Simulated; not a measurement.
# C2H6O2Sn: two torsions

Program: an electronic-structure code. Level of theory: RKS B3LYP-D4/def2-SVP. These are calculated values, not measurements.

## Step 1: Where the work starts

SMILES `OC(O)=[CH][SnH3]`, 11 atoms, charge 0, spin multiplicity 1.

Atoms are counted from 1 here; the program's logs count them from 0.

Bond lengths: O1–C2 1.358 Å, O1–H6 0.983 Å, C2–O3 1.349 Å, C2–C4 1.361 Å, O3–H7 0.978 Å, C4–Sn5 2.116 Å, C4–H8 1.099 Å, Sn5–H9 1.752 Å, Sn5–H10 1.730 Å, Sn5–H11 1.729 Å. Angles: C2–O1–H6 108.9°, O1–C2–O3 110.6°, O1–C2–C4 126.9°, O3–C2–C4 122.4°, C2–O3–H7 107.0°, C2–C4–Sn5 122.1°, C2–C4–H8 116.6°, Sn5–C4–H8 121.3°, C4–Sn5–H9 104.0°, C4–Sn5–H10 113.9°, C4–Sn5–H11 113.7°, H9–Sn5–H10 107.7°, H9–Sn5–H11 107.9°, H10–Sn5–H11 109.2°.

As a file:

```xyz
11

O     0.5792    0.4310    1.6369
C     0.9051   -0.4993    0.7027
O     1.9183   -1.2767    1.1386
C     0.3276   -0.6697   -0.5179
Sn   -1.2561    0.5594   -1.1943
H    -0.1651    0.9763    1.2969
H     2.1550   -0.9627    2.0339
H     0.7262   -1.4819   -1.1410
H    -1.5508    1.6468    0.1480
H    -0.8541    1.5240   -2.5726
H    -2.7202   -0.3042   -1.5108
```

This geometry comes from a loose relaxation at PBE in a small basis, which is not shown.

## Step 3: Setting up the map

- dihedral O1–C2–C4–Sn5: 18 values from −180 to 160 °, periodic
- dihedral C4–C2–O3–H7: 18 values from −180 to 160 °, periodic

Nothing else is relaxed (all other coordinates rigid). Energies count from the relaxed molecule at the same level. Points are written as (first, second).

(The set-up runs are not shown.)

## Step 4: The run at (0°, 20°)

Contents of input.yaml:

```yaml
crystal:
  periodic: [false, false, false]
  atoms:
    - { symbol: O, position_ang: [0.585823, 0.408516, 1.660067] }
    - { symbol: C, position_ang: [0.902956, -0.497893, 0.706356] }
    - { symbol: O, position_ang: [1.912308, -1.279735, 1.124622] }
    - { symbol: C, position_ang: [0.325456, -0.642668, -0.505526] }
    - { symbol: Sn, position_ang: [-1.265815, 0.56976, -1.198402] }
    - { symbol: H, position_ang: [-0.143091, 0.97338, 1.356282] }
    - { symbol: H, position_ang: [2.321894, -1.684189, 0.345342] }
    - { symbol: H, position_ang: [0.72804, -1.438567, -1.134579] }
    - { symbol: H, position_ang: [-1.583596, 1.683709, 0.099063] }
    - { symbol: H, position_ang: [-0.856776, 1.480502, -2.598902] }
    - { symbol: H, position_ang: [-2.705323, -0.32072, -1.50323] }
basis:
  gaussian: { orbitals: def2-SVP }
hamiltonian:
  xc: { name: B3LYP }
  dispersion: d4
output:
  forces: true
```

On the command line:

```bash
dft run input.yaml --threads 1 --pin off --max-ram 2560MiB --backend cpu --events-out ev --progress --plain --runs-dir out
```

Q: Estimate wall time and peak memory on 1 thread of AMD EPYC 9R45 (Zen 5), shared host.

About 2.7 s, with a peak of 0.26 GiB.
